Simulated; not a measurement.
# Sm2B2Rh: one candidate of a structure search, part 3 of 4

Where does this trial cell of Sm2B2Rh go when cell and atoms are let free?

DFT PBE, scalar-relativistic, plane waves, PAW; 4f electrons in the core of a trivalent norm-conserving potential. The steps go on from the part before.

## (4) Spin check on a coarse mesh

The input, input.yaml:

```yaml
crystal:
  lattice:
    - [4.7944145371, 0.0, 0.0]
    - [-2.3972072686, 4.1520847854, 0.0]
    - [0.0, 0.0, 5.4629336718]
  atoms:
    - { symbol: Sm, position: [0.3333333333, 0.6666666667, 0.5] }
    - { symbol: Sm, position: [0.6666666667, 0.3333333333, 0.5] }
    - { symbol: B, position: [0.0, 0.0, 0.6429675194] }
    - { symbol: B, position: [0.0, 0.0, 0.3570324806] }
    - { symbol: Rh, position: [0.0, 0.0, 0.0], spin: 1.0 }
basis:
  ecutwfc: 690
kpoints:
  mp_grid: { grid: [6, 6, 4] }
hamiltonian:
  xc: pbe
  pseudopotentials:
    kind: paw
    paw: { Sm: "pseudopotentials/pbe/nc/lanthanide_3plus/Sm.nc.paw" }
scf:
  occupations: { method: gaussian, width: 0.1 }
  lower_state_search: "off"
output:
  forces: true
  stress: true
  eigenvalues: true
  populations: true
magnetization:
  spin_polarized: true
```

On the command line:

```sh
$ dft run input.yaml --threads 1 --pin off --max-ram 2560MiB --backend cpu --events-out ev --progress --plain --runs-dir out
```

The program printed (excerpt; [...] marks lines left out):

```text
[...]
SCF converged after 19 iterations
Magnetization: 0.0000 μB (22.5000 up, 22.5000 down)
Absolute magnetization: 0.0000 μB (∫|ρ↑−ρ↓|, with the PAW one-centre terms)
Spin contamination: 0.0000 ħ² per cell (⟨S²⟩ above its minimum at these occupations)
[...]
       -0.000000       0.305593       0.000000
        0.000000       0.000000      -0.000075
  P = ⅓ Tr σ = 0.2037 GPa (2.037 kbar)
--- Band table (eV; the first three rows and the last of 42) ---
[...]
--- Löwdin populations: 5 sites ---
  site symbol       q [e]    m [muB]
     0     Sm     10.5867    -0.0000
     1     Sm     10.5867    -0.0000
     2      B      3.4923     0.0000
     3      B      3.4923     0.0000
     4     Rh     16.7382     0.0000
  spilling = 0.002307 (of n_electrons = 45.000000)
```

It took 66 s on 1 thread of Intel Xeon at 2.50GHz (Skylake/Cascade Lake), shared host; peak memory 0.6 GiB.

Per atom:

| atom | Löwdin electrons |
| --- | --- |
| Sm1 | 10.59 |
| Sm2 | 10.59 |
| B3 | 3.49 |
| B4 | 3.49 |
| Rh5 | 16.74 |

The same cell is solved with trial moments on Rh. The largest site moment that stays is 0.00 μB and the cell's total 0.00 μB. The workflow keeps spin only above 0.25 μB on a site, so the next run goes without spin.

## (5) Final relaxation

The end of the coarse run is made exact in the group found at a tolerance of 0.06 Å and reduced to its primitive cell.

Changes to input.yaml since step 4:

```diff
@@ -10,3 +10,3 @@
     - { symbol: B, position: [0.0, 0.0, 0.3570324806] }
-    - { symbol: Rh, position: [0.0, 0.0, 0.0], spin: 1.0 }
+    - { symbol: Rh, position: [0.0, 0.0, 0.0] }
 basis:
@@ -14,3 +14,3 @@
 kpoints:
-  mp_grid: { grid: [6, 6, 4] }
+  mp_grid: { grid: [12, 12, 8] }
 hamiltonian:
@@ -22,3 +22,2 @@
   occupations: { method: gaussian, width: 0.1 }
-  lower_state_search: "off"
 output:
@@ -27,4 +26,10 @@
   eigenvalues: true
-  populations: true
-magnetization:
-  spin_polarized: true
+  write_density: true
+  write_potential: true
+  elf: true
+  volumetric_format: npy
+relax:
+  adjacent_minimum: "off"
+  f_tol: 0.01
+  max_steps: 80
+  cell: { stress_tol: 0.05 }
```

On the command line:

```sh
$ dft run input.yaml --threads 1 --pin off --max-ram 2560MiB --backend cpu --events-out ev --progress --plain --runs-dir out
```

The program printed:

```text
Warning: RAYON_NUM_THREADS=1 ignored (pool sized by the plan → 1); use --threads N
Sm: read from a norm-conserving record beside PAW files; such a site has no one-centre terms, and under a hybrid no exact exchange with its core (scaled_semilocal), whatever hamiltonian.pseudopotentials.frozen_core_exchange says
Engine: dft, x86_64-unknown-linux-gnu
Pseudopotentials: kind: paw
Pseudopotential: Sm, nc, valence charge 11, recommended cutoff 680.284656 eV (normal), <dir>
Pseudopotential: B, paw, valence charge 3, recommended cutoff 420 eV (normal), B.paw
Pseudopotential: Rh, paw, valence charge 17, recommended cutoff 420 eV (normal), Rh.paw
Functional definition: PBE
  parameter kappa = 0.804
  parameter beta = 0.06672455060314922
  exchange = pbe_x(kappa = kappa, mu = beta*pi^2/3)
  correlation = pbe_c(beta = beta)
Crystal: 5 atoms, lattice volume = 108.750 Å³
Basis set: ecut = 690 eV, 4529 PW (Γ), exchange–correlation on 90×90×96 points (8 copies of the dense FFT grid, shifted against one another)
Bands: 28, of which v1, the nominal top of the filled ones, is band 23 counted from 1 (22 counted from 0)
Symmetry: 24 space group operations
Space group: P6/mmm (ITA 191), of the structure as read, at distance tolerance 4.8e-5 Å
k-points: 95 of 1152
Non-local potential: Sm, projectors of the file, l = 0: 2, l = 1: 2, l = 2: 2, l = 3: 1
Non-local potential: B, projectors of the file, l = 0: 2, l = 1: 2, l = 2: 1
Non-local potential: Rh, projectors of the file, l = 0: 3, l = 1: 2, l = 2: 2, l = 3: 1
PAW form: soft (Blöchl's): semilocal exchange-correlation on the pseudo side does not see the compensation charge
PAW one-centre angular grid: B, 110 points (default); XC on 64 Gauss nodes
PAW one-centre angular grid: Rh, 590 points (default); XC on 64 Gauss nodes
Initial density: superposition of atomic densities (chi_scale 0.1, normalization cell, long waves kept (reshape's long-wave potential 0.00 eV rms))
Initial wavefunctions: pseudopotential atomic-orbital guess
Functional: x = pbe(κ = 0.804, μ = 0.2195149727645171), c = pbe(β = 0.06672455060314922)
SCF iter   1: F=—  HF=-8924.620854 eV  |F-HF|=—  |Δ(HF+E_count)|=         —  Δρ=3.44e-1  dr2=3.72e2  ethr=3.10e-3  ⟨swp⟩=6.0  Hψ=11424  notcnv=0
preconditioner: auto → Kerker (q_TF=auto, 2.355 Å⁻¹)  [metal: Δε(μ)=0.002 eV  Ē_g=5.721 eV  σ=0.100 eV  W_gap=0.01  n_scr=22 (ndim 8)  ℏωp=16.3 eV  f_vac=0.000  D(μ)=2.97/eV (n_scr^D=20)]
SCF iter   2: F=—  HF=-8908.869778 eV  |F-HF|=—  |Δ(HF+E_count)|=    1.58e1  Δρ=2.27e-1  dr2=8.56e1  ethr=3.10e-3  ⟨swp⟩=4.5  Hψ=10575  notcnv=0  defer=56
SCF iter   3: F=—  HF=-8894.980527 eV  |F-HF|=—  |Δ(HF+E_count)|=    1.39e1  Δρ=1.03e-1  dr2=2.20e1  ethr=3.10e-3  ⟨swp⟩=4.1  Hψ=7601  notcnv=0  defer=56
SCF iter   4: F=—  HF=-8892.845874 eV  |F-HF|=—  |Δ(HF+E_count)|=    2.13e0  Δρ=6.84e-2  dr2=1.34e1  ethr=3.10e-3  ⟨swp⟩=3.6  Hψ=6837  notcnv=0  defer=45
SCF iter   5: F=—  HF=-8892.142552 eV  |F-HF|=—  |Δ(HF+E_count)|=   7.03e-1  Δρ=1.16e-2  dr2=3.62e-1  ethr=3.10e-3  ⟨swp⟩=2.7  Hψ=4845  notcnv=0  defer=13
SCF iter   6: F=—  HF=-8892.119358 eV  |F-HF|=—  |Δ(HF+E_count)|=   2.32e-2  Δρ=1.38e-2  dr2=3.57e-1  ethr=8.04e-4  ⟨swp⟩=2.1  Hψ=3827  notcnv=0  defer=13
SCF iter   7: F=—  HF=-8892.099300 eV  |F-HF|=—  |Δ(HF+E_count)|=   2.01e-2  Δρ=7.96e-3  dr2=1.34e-1  ethr=7.94e-4  ⟨swp⟩=1.1  Hψ=2809  notcnv=0  defer=13
SCF iter   8: F=—  HF=-8892.088883 eV  |F-HF|=—  |Δ(HF+E_count)|=   1.04e-2  Δρ=2.63e-3  dr2=1.20e-2  ethr=2.99e-4  ⟨swp⟩=1.9  Hψ=3400  notcnv=0  defer=14
SCF iter   9: F=—  HF=-8892.087831 eV  |F-HF|=—  |Δ(HF+E_count)|=   1.05e-3  Δρ=5.58e-4  dr2=4.72e-4  ethr=2.66e-5  ⟨swp⟩=1.9  Hψ=3576  notcnv=0  defer=14
SCF iter  10: F=—  HF=-8892.087832 eV  |F-HF|=—  |Δ(HF+E_count)|=   9.58e-7  Δρ=2.57e-4  dr2=1.28e-4  ethr=1.05e-6  ⟨swp⟩=2.0  Hψ=3373  notcnv=0  defer=14
SCF iter  11: F=—  HF=-8892.087822 eV  |F-HF|=—  |Δ(HF+E_count)|=   9.80e-6  Δρ=2.72e-5  dr2=5.45e-7  ethr=2.84e-7  ⟨swp⟩=1.7  Hψ=2874  notcnv=0  defer=14
SCF iter  12: F=—  HF=-8892.087945 eV  |F-HF|=—  |Δ(HF+E_count)|=   1.23e-4  Δρ=3.01e-5  dr2=1.44e-6  ethr=2.22e-10  ⟨swp⟩=15.2  Hψ=25327  notcnv=0
SCF iter  13: F=-8892.087945 eV  HF=-8892.087945 eV  |F-HF|=2.44e-9  |Δ(HF+E_count)|=   1.33e-7  Δρ=1.05e-6  dr2=3.52e-9  ethr=2.22e-10  ⟨swp⟩=7.9  Hψ=18607  notcnv=0
SCF 1 converged in 13 iterations: F = -8892.087945 eV  dr2 = 3.52e-9
relax step   1: F+E_penalty+E_count = -8892.08794497 eV  Δ(F+E_penalty+E_count) = +0.000e0 eV  max|allowed force component| = 8.631e-2 eV/Å  Δτ_max = 0.0000 Å  P = +0.283 GPa  Ω = 108.750 Å³  (13 SCF iters, dr2 threshold 1.00e-7 eV, accepted)
Crystal: 5 atoms, lattice volume = 110.161 Å³
Basis set: ecut = 690 eV, 4553 PW (Γ), exchange–correlation on 90×90×96 points (8 copies of the dense FFT grid, shifted against one another)
Initial density: handed on by an earlier stage of this run
Initial wavefunctions: those handed on with the density
iter 1 solved again at ethr=2.24e-4 eV; its pass at ethr=3.10e-3 eV (dr2=1.01e-1 eV) is discarded
SCF iter   1: F=—  HF=-8892.096358 eV  |F-HF|=—  |Δ(HF+E_count)|=         —  Δρ=5.69e-3  dr2=1.03e-1  ethr=2.24e-4  ⟨swp⟩=1.3  Hψ=14509  notcnv=0
preconditioner: auto → Kerker (q_TF=auto, 2.350 Å⁻¹)  [metal: Δε(μ)=0.010 eV  Ē_g=4.368 eV  σ=0.100 eV  W_gap=0.05  n_scr=22 (ndim 8)  ℏωp=16.2 eV  f_vac=0.001  D(μ)=4.24/eV (n_scr^D=28)]
SCF iter   2: F=—  HF=-8892.089548 eV  |F-HF|=—  |Δ(HF+E_count)|=   6.81e-3  Δρ=1.90e-3  dr2=1.37e-2  ethr=2.24e-4  ⟨swp⟩=1.6  Hψ=2771  notcnv=0
SCF iter   3: F=—  HF=-8892.087913 eV  |F-HF|=—  |Δ(HF+E_count)|=   1.63e-3  Δρ=5.61e-4  dr2=1.31e-3  ethr=3.04e-5  ⟨swp⟩=1.8  Hψ=2975  notcnv=0
SCF iter   4: F=—  HF=-8892.087657 eV  |F-HF|=—  |Δ(HF+E_count)|=   2.56e-4  Δρ=1.37e-4  dr2=5.79e-5  ethr=2.91e-6  ⟨swp⟩=2.0  Hψ=3664  notcnv=0
SCF iter   5: F=—  HF=-8892.087766 eV  |F-HF|=—  |Δ(HF+E_count)|=   1.10e-4  Δρ=4.71e-5  dr2=7.21e-6  ethr=1.29e-7  ⟨swp⟩=2.0  Hψ=3441  notcnv=0
SCF iter   6: F=—  HF=-8892.087766 eV  |F-HF|=—  |Δ(HF+E_count)|=   5.09e-7  Δρ=2.31e-5  dr2=1.35e-6  ethr=1.60e-8  ⟨swp⟩=2.0  Hψ=3678  notcnv=0
SCF iter   7: F=-8892.087766 eV  HF=-8892.087766 eV  |F-HF|=2.37e-8  |Δ(HF+E_count)|=   1.82e-7  Δρ=5.12e-6  dr2=3.98e-8  ethr=1.11e-9  ⟨swp⟩=11.8  Hψ=21991  notcnv=0
SCF 2 converged in 7 iterations: F = -8892.087766 eV  dr2 = 3.98e-8
relax step   2: F+E_penalty+E_count = -8892.08776600 eV  Δ(F+E_penalty+E_count) = +1.790e-4 eV  max|allowed force component| = 4.308e-2 eV/Å  Δτ_max = 0.0009 Å  P = -0.412 GPa  Ω = 110.161 Å³  energy of the carried Pulay correction = -3.490e-5 eV  (7 SCF iters, dr2 threshold 5.00e-7 eV, rejected (line search))
Crystal: 5 atoms, lattice volume = 109.399 Å³
iter 1 solved again at ethr=7.22e-5 eV; its pass at ethr=3.10e-3 eV (dr2=3.25e-2 eV) is discarded
SCF iter   1: F=—  HF=-8892.091588 eV  |F-HF|=—  |Δ(HF+E_count)|=         —  Δρ=3.18e-3  dr2=3.18e-2  ethr=7.22e-5  ⟨swp⟩=1.1  Hψ=12420  notcnv=0
preconditioner: auto → Kerker (q_TF=auto, 2.353 Å⁻¹)  [metal: Δε(μ)=0.010 eV  Ē_g=4.353 eV  σ=0.100 eV  W_gap=0.06  n_scr=22 (ndim 8)  ℏωp=16.3 eV  f_vac=0.001  D(μ)=4.20/eV (n_scr^D=28)]
SCF iter   2: F=—  HF=-8892.089647 eV  |F-HF|=—  |Δ(HF+E_count)|=   1.94e-3  Δρ=1.15e-3  dr2=4.73e-3  ethr=7.07e-5  ⟨swp⟩=1.3  Hψ=2698  notcnv=0
SCF iter   3: F=—  HF=-8892.089105 eV  |F-HF|=—  |Δ(HF+E_count)|=   5.42e-4  Δρ=3.00e-4  dr2=3.80e-4  ethr=1.05e-5  ⟨swp⟩=2.0  Hψ=3045  notcnv=0
SCF iter   4: F=—  HF=-8892.089031 eV  |F-HF|=—  |Δ(HF+E_count)|=   7.35e-5  Δρ=7.25e-5  dr2=1.46e-5  ethr=8.44e-7  ⟨swp⟩=2.0  Hψ=3781  notcnv=0
SCF iter   5: F=—  HF=-8892.089030 eV  |F-HF|=—  |Δ(HF+E_count)|=   1.89e-6  Δρ=2.42e-5  dr2=2.17e-6  ethr=3.23e-8  ⟨swp⟩=2.1  Hψ=3447  notcnv=0
SCF iter   6: F=—  HF=-8892.089150 eV  |F-HF|=—  |Δ(HF+E_count)|=   1.20e-4  Δρ=1.17e-5  dr2=3.57e-7  ethr=4.83e-9  ⟨swp⟩=2.0  Hψ=3462  notcnv=0
SCF iter   7: F=—  HF=-8892.089150 eV  |F-HF|=—  |Δ(HF+E_count)|=   3.27e-8  Δρ=3.06e-6  dr2=1.35e-8  ethr=7.93e-10  ⟨swp⟩=2.0  Hψ=3849  notcnv=0
SCF iter   8: F=—  HF=-8892.089150 eV  |F-HF|=—  |Δ(HF+E_count)|=   6.22e-9  Δρ=9.53e-7  dr2=1.26e-9  ethr=3.00e-11  ⟨swp⟩=2.0  Hψ=3996  notcnv=0
SCF iter   9: F=-8892.089150 eV  HF=-8892.089150 eV  |F-HF|=2.73e-11  |Δ(HF+E_count)|=  7.15e-10  Δρ=1.77e-7  dr2=3.65e-11  ethr=1.00e-12  ⟨swp⟩=6.3  Hψ=16117  notcnv=0
the search or the solves at the SCF's close seem to have found levels that the self-consistency loop had missed (the run counts 1). By its estimate they hold under 1e-12 electrons; where the run keeps them, the occupations were computed again with them
SCF 3 converged in 9 iterations: F = -8892.089150 eV  dr2 = 3.65e-11
relax step   3: F+E_penalty+E_count = -8892.08914974 eV  Δ(F+E_penalty+E_count) = -1.205e-3 eV  max|allowed force component| = 2.460e-2 eV/Å  Δτ_max = 0.0011 Å  P = -0.026 GPa  Ω = 109.399 Å³  energy of the carried Pulay correction = -1.612e-5 eV  (9 SCF iters, accepted)
[... 11 lines left out ...]
relax step   4: F+E_penalty+E_count = -8892.08916258 eV  Δ(F+E_penalty+E_count) = -1.284e-5 eV  max|allowed force component| = 4.742e-3 eV/Å  Δτ_max = 0.0003 Å  P = -0.003 GPa  Ω = 109.370 Å³  energy of the carried Pulay correction = -1.540e-5 eV  (6 SCF iters, dr2 threshold 3.78e-8 eV, accepted)
Initial wavefunctions: pseudopotential atomic-orbital guess (no wavefunctions were taken with the density)
iter 1 solved again at ethr=9.99e-8 eV; its pass at ethr=3.10e-3 eV (dr2=4.50e-5 eV) is discarded
SCF iter   1: F=—  HF=-8892.088663 eV  |F-HF|=—  |Δ(HF+E_count)|=         —  Δρ=1.22e-4  dr2=2.90e-7  ethr=9.99e-8  ⟨swp⟩=4.7  Hψ=20881  notcnv=0
preconditioner: auto → Kerker (q_TF=auto, 2.353 Å⁻¹)  [metal: Δε(μ)=0.006 eV  Ē_g=4.367 eV  σ=0.100 eV  W_gap=0.04  n_scr=22 (ndim 8)  ℏωp=16.3 eV  f_vac=0.001  D(μ)=4.20/eV (n_scr^D=28)]
SCF iter   2: F=—  HF=-8892.089078 eV  |F-HF|=—  |Δ(HF+E_count)|=   4.15e-4  Δρ=6.14e-5  dr2=5.99e-8  ethr=6.45e-10  ⟨swp⟩=2.8  Hψ=5133  notcnv=0
SCF iter   3: F=—  HF=-8892.089174 eV  |F-HF|=—  |Δ(HF+E_count)|=   9.56e-5  Δρ=1.22e-5  dr2=3.08e-9  ethr=1.33e-10  ⟨swp⟩=2.0  Hψ=3430  notcnv=0
SCF iter   4: F=—  HF=-8892.089178 eV  |F-HF|=—  |Δ(HF+E_count)|=   3.89e-6  Δρ=4.51e-7  dr2=1.07e-10  ethr=6.84e-12  ⟨swp⟩=2.0  Hψ=3327  notcnv=0
iter 5 did not close the SCF: its close was put off for the readings that it lacked (scf_convergence_deferred on its scf_iter line)
SCF iter   5: F=-8892.089178 eV  HF=-8892.089178 eV  |F-HF|=1.09e-11  |Δ(HF+E_count)|=   4.29e-9  Δρ=9.37e-8  dr2=2.37e-11  ethr=1.00e-12  ⟨swp⟩=1.6  Hψ=2861  notcnv=0
SCF iter   6: F=-8892.089178 eV  HF=-8892.089178 eV  |F-HF|=1.09e-11  |Δ(HF+E_count)|=  3.64e-12  Δρ=5.76e-8  dr2=1.00e-11  ethr=1.00e-12  ⟨swp⟩=6.1  Hψ=13891  notcnv=0
SCF 5 converged in 6 iterations: F = -8892.089178 eV  dr2 = 1.00e-11
relax step   5: F+E_penalty+E_count = -8892.08917765 eV  Δ(F+E_penalty+E_count) = -1.507e-5 eV  max|allowed force component| = 4.737e-3 eV/Å  Δτ_max = 0.0000 Å  P = -0.002 GPa  Ω = 109.370 Å³  stress off target by 2.42e-3 GPa  SCF on the basis re-selected at this cell (its energy is not comparable with the rows above)  (6 SCF iters)
basis re-selected at this cell: Δ(F+E_penalty+E_count) = -1.507e-5 eV, ΔP = +0.001 GPa vs the last step (what re-selecting the basis moved, of the pressure what is left beyond the Pulay correction that the steps carried, after the strain that the cell walked since its last selection, with what the two solves' SCF thresholds leave and, on support functions, any second-order correction that the steps lacked; it is no measure of the basis error at this ecutwfc). This SCF's stress stands 2.42e-3 GPa from its target on what of the cell is left free (relax.cell.stress_tol is 5.00e-2 GPa) and its largest allowed force component is 4.74e-3 eV/Å (relax.f_tol is 1.00e-2 eV/Å): within both
SCF converged after 6 iterations
Free energy (F): -8892.089178 eV
Harris-Foulkes:  -8892.089178 eV  (|F-HF|=1.09e-11)
Internal energy: -8892.068155 eV  (E = F + TS)
E sigma→0 (E₀):  -8892.078666 eV
Entropy (-TS):   -0.021023 eV (-4.205 meV/atom)
Fermi energy:    9.520898 eV
--- Per-component energies (eV) ---
  E_band       = -478.173555
  E_kinetic    = 1191.493857
  E_local      = -3969.869146  (includes V_loc(G=0)·N_el)
  E_nonlocal   = 446.985509
  E_hartree    = 1429.279513
  E_xc         = -828.563277
  E_vxc        = -727.314942  (∫ρ·V_xc dr)
  E_paw        = -3745.094825  (= ΣΔE_a)
  E_vpaw       = -278.028068  (= ΣTr[D̂ρ^β])
  E_aug_tail   = 0.000048  (compensation charges beyond the density's cutoff)
  E_ewald      = -3416.299834
  E_smearing   = -0.021023  (= −TS)
  E_closure    = 0.000000  (closes the sum)
  Σ components = -8892.089178   (vs F -8892.089178, Δ=0.00e0)
--- Forces (eV/Å), atoms counted from 1 ---
  atom   1  Sm     0.00000000     0.00000000     0.00000000
  atom   2  Sm     0.00000000    -0.00000000    -0.00000000
  atom   3  B      0.00000000     0.00000000    -0.00473665
  atom   4  B      0.00000000    -0.00000000     0.00473665
  atom   5  Rh     0.00000000     0.00000000     0.00000000
  max |Σ_I F_I| component: 3.82e-17 eV/Å
--- Stress (GPa, compression-positive) ---
       -0.002416      -0.000000       0.000000
       -0.000000      -0.002416       0.000000
        0.000000       0.000000      -0.001329
  P = ⅓ Tr σ = -0.0021 GPa (-0.021 kbar)
--- Band table (eV; the first three rows and the last of 95) ---
  k-point 0: bands = ["-68.1607", "-36.6031", "-35.8103", "-35.8103", "-32.4420", "-31.6164", "-12.8493", "-12.8493", "-11.6806", "-10.8755", "-10.5418", "-10.5418", "0.1868", "5.1246", "6.7259", "6.7259", "6.7730", "7.1656", "7.1656", "7.2230", "8.6433", "8.6433", "9.8456", "9.8456", "11.4611", "12.3116", "12.3116", "12.5787"]
  k-point 1: bands = ["-68.1607", "-36.6031", "-35.8103", "-35.8103", "-32.4419", "-31.6164", "-12.8492", "-12.8492", "-11.6817", "-10.8759", "-10.5419", "-10.5419", "0.2268", "4.7793", "6.4590", "6.4590", "7.1605", "7.2932", "7.5397", "7.5397", "8.5810", "8.5810", "9.9189", "9.9189", "11.4516", "12.3006", "12.3006", "12.3129"]
  k-point 2: bands = ["-68.1607", "-36.6031", "-35.8103", "-35.8103", "-32.4419", "-31.6164", "-12.8491", "-12.8491", "-11.6842", "-10.8767", "-10.5419", "-10.5419", "0.3309", "4.2044", "6.1600", "6.1600", "7.4705", "7.8407", "8.1499", "8.1499", "8.4535", "8.4535", "10.0729", "10.0729", "11.4195", "11.6538", "11.6538", "12.3161"]
  k-point 94: bands = ["-68.1607", "-36.6031", "-35.8105", "-35.8105", "-32.0457", "-32.0457", "-13.2201", "-11.6948", "-11.6948", "-11.2932", "-11.2932", "-10.0186", "0.9208", "3.3396", "6.1720", "6.1720", "7.9622", "8.6021", "8.6021", "9.0976", "9.0976", "9.4663", "9.7042", "9.7042", "9.8656", "10.0598", "10.0598", "11.7146"]
--- Relaxed structure (4 steps of the walk, 3 accepted, 1 SCFs on fresh bases) ---
  F+E_penalty+E_count = -8892.08917765 eV   max|allowed force component| = 4.737e-3 eV/Å   (the final SCF, on the basis selected at the relaxed cell)
  cell:  # Å, volume = 109.3703 Å³
    - [4.809499401794523, 2.8958390435070465e-11, 0.0]
    - [-2.40474970092234, 4.165148661425639, 0.0]
    - [0.0, 0.0, 5.45970431223908]
  atoms:
    - { symbol: Sm, position: [0.3333333333333333, 0.6666666666666667, 0.5] }
    - { symbol: Sm, position: [0.6666666666666666, 0.3333333333333333, 0.5] }
    - { symbol: B, position: [-2.9951771028670278e-36, 1.2755778412122294e-35, 0.6427123031129208] }
    - { symbol: B, position: [2.8296599659109912e-37, -7.730774795232659e-37, 0.35728769688707923] }
    - { symbol: Rh, position: [-3.429737883516716e-35, -2.9763482961331636e-35, 0.0] }
```

It took 7.2 min on 1 thread of Intel Xeon at 2.50GHz (Skylake/Cascade Lake), shared host; peak memory 0.77 GiB.

The steps of the relaxation:

```
step  E - E(step 1) (eV/cell)  largest force component (eV/Å)  pressure (GPa)  volume (Å³)
   1                   0.0000                          0.0863            0.28       108.75
   2                   0.0002                          0.0431           -0.41       110.16
   3                  -0.0012                          0.0246           -0.03       109.40
   4                  -0.0012                          0.0047            0.00       109.37
   5                  -0.0012                          0.0047            0.00       109.37
```

Step 1 is the start. Step 5 repeats the geometry before it on a plane-wave basis chosen anew for that cell, so its energy need not be comparable with the rows above. Step 2 was tried and not accepted.

|  | before | after | change |
| --- | --- | --- | --- |
| a (Å) | 4.794 | 4.809 | +0.3 % |
| b (Å) | 4.794 | 4.809 | +0.3 % |
| c (Å) | 5.463 | 5.460 | -0.1 % |
| volume (Å³/atom) | 21.75 | 21.87 | +0.6 % |
| shortest distance (Å) | 1.562 | 1.558 | -0.2 % |
| space group (0.01 Å) | P6/mmm | P6/mmm | same |

Forces and stress were held to the start's 24 operations: a distortion of lower symmetry was not tested.

Density in a lattice plane of the grid's cell (edges 4.81 and 5.46 Å, at 0.000 of the third edge), which holds B and Rh.

Values in e/Å³, 12 rows by 10 columns:
```
 7.83  3.87  0.48  0.11  0.04  0.03  0.04  0.11  0.48  3.87
 1.46  0.80  0.26  0.10  0.05  0.04  0.05  0.10  0.26  0.80
 0.93  0.62  0.26  0.12  0.07  0.06  0.07  0.12  0.26  0.62
 0.42  0.59  0.30  0.15  0.11  0.11  0.11  0.15  0.30  0.59
 0.82  0.68  0.31  0.18  0.18  0.21  0.18  0.18  0.31  0.68
 1.15  0.73  0.31  0.19  0.22  0.28  0.22  0.19  0.31  0.73
 0.82  0.68  0.31  0.18  0.18  0.21  0.18  0.18  0.31  0.68
 0.42  0.59  0.30  0.15  0.11  0.11  0.11  0.15  0.30  0.59
 0.93  0.62  0.26  0.12  0.07  0.06  0.07  0.12  0.26  0.62
 1.46  0.80  0.26  0.10  0.05  0.04  0.05  0.10  0.26  0.80
 7.83  3.87  0.48  0.11  0.04  0.03  0.04  0.11  0.48  3.87
15.11  7.79  0.77  0.12  0.04  0.03  0.04  0.12  0.77  7.79
```
Columns run along the first of these edges and rows up along the second, over one cell in 10 and 12 even steps from the bottom left corner. Atoms in the plane (fractional): B at (1.00, 0.64), B at (0.00, 0.36), Rh at (1.00, 0.00).

ELF in the same plane.

Values, 12 rows by 10 columns:
```
0.73 0.58 0.25 0.22 0.19 0.14 0.19 0.22 0.25 0.58
0.39 0.32 0.30 0.33 0.26 0.17 0.26 0.33 0.30 0.32
0.75 0.74 0.64 0.47 0.22 0.13 0.22 0.47 0.64 0.74
0.03 0.35 0.65 0.39 0.13 0.09 0.13 0.39 0.65 0.35
0.35 0.55 0.61 0.28 0.11 0.09 0.11 0.28 0.61 0.55
0.89 0.84 0.61 0.24 0.11 0.10 0.11 0.24 0.61 0.84
0.35 0.55 0.61 0.28 0.11 0.09 0.11 0.28 0.61 0.55
0.03 0.35 0.65 0.39 0.13 0.09 0.13 0.39 0.65 0.35
0.75 0.74 0.64 0.47 0.22 0.13 0.22 0.47 0.64 0.74
0.39 0.32 0.30 0.33 0.26 0.17 0.26 0.33 0.30 0.32
0.73 0.58 0.25 0.22 0.19 0.14 0.19 0.22 0.25 0.58
0.78 0.72 0.36 0.20 0.16 0.12 0.16 0.20 0.36 0.72
```
Columns run along the first of these edges and rows up along the second, over one cell in 10 and 12 even steps from the bottom left corner. Atoms in the plane (fractional): B at (1.00, 0.64), B at (0.00, 0.36), Rh at (1.00, 0.00).

Both are smooth fields of the valence electrons: close to the nuclei they are not physical.

Outside the cores ELF peaks at 0.89 on the B–B line, 0.8 Å from B; 0.75 beside B, off the lines to its neighbours, 0.7 Å from B.

(Part 3 of 4 ends here.)
